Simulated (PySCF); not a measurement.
# C4H3NO3: the cost of one run

Programs: PySCF 2.14.0, with density-fitted response routines of our own. Each step states its level of theory. These are calculated values for one molecule in the gas phase, unless marked as measured. Atoms are numbered from 0 throughout.

## Step 1: The starting structure

11 atoms, charge 0, multiplicity 1; geometry from: GFN2-xTB.

Bonds of the start (Å): O0–N1 1.21, N1–O2 1.22, N1–C3 1.42, C3–C4 1.37, C4–C5 1.41, C5–C6 1.37, C6–O7 1.33, O7–C3 1.35, C4–H8 1.07, C5–H9 1.07, C6–H10 1.07.

## Step 2: Optimising the geometry at PBE0-D3(BJ)/def2-SVP

The job: settings as JSON, then the geometry in Å.

```
{"job": {"xc": "PBE0", "basis": "def2-SVP", "d3": "d3bj", "grid": 1, "kind": "geom"}, "charge": 0, "multiplicity": 1}
O      2.575729    -1.070499    -0.490671
N      2.022350    -0.103867    -0.016068
O      2.574946     0.859463     0.477388
C      0.606452    -0.076881    -0.029241
C     -0.265316     0.880228     0.433878
C     -1.549545     0.376235     0.157185
C     -1.357740    -0.836888    -0.447925
O     -0.061778    -1.115144    -0.563160
H     -0.000545     1.805453     0.902207
H     -2.485901     0.845668     0.375698
H     -2.053226    -1.561098    -0.825255
```

Started as:

```
OMP_NUM_THREADS=1 python probes_run.py task.json out
```

The driver reads the jobs from task.json and runs them one after another.

**Question.** How long does this first job take on 1 thread of Intel Xeon Platinum 8488C, shared host, and how much memory does it need?

About 53 s, with a peak of 0.5 GiB.
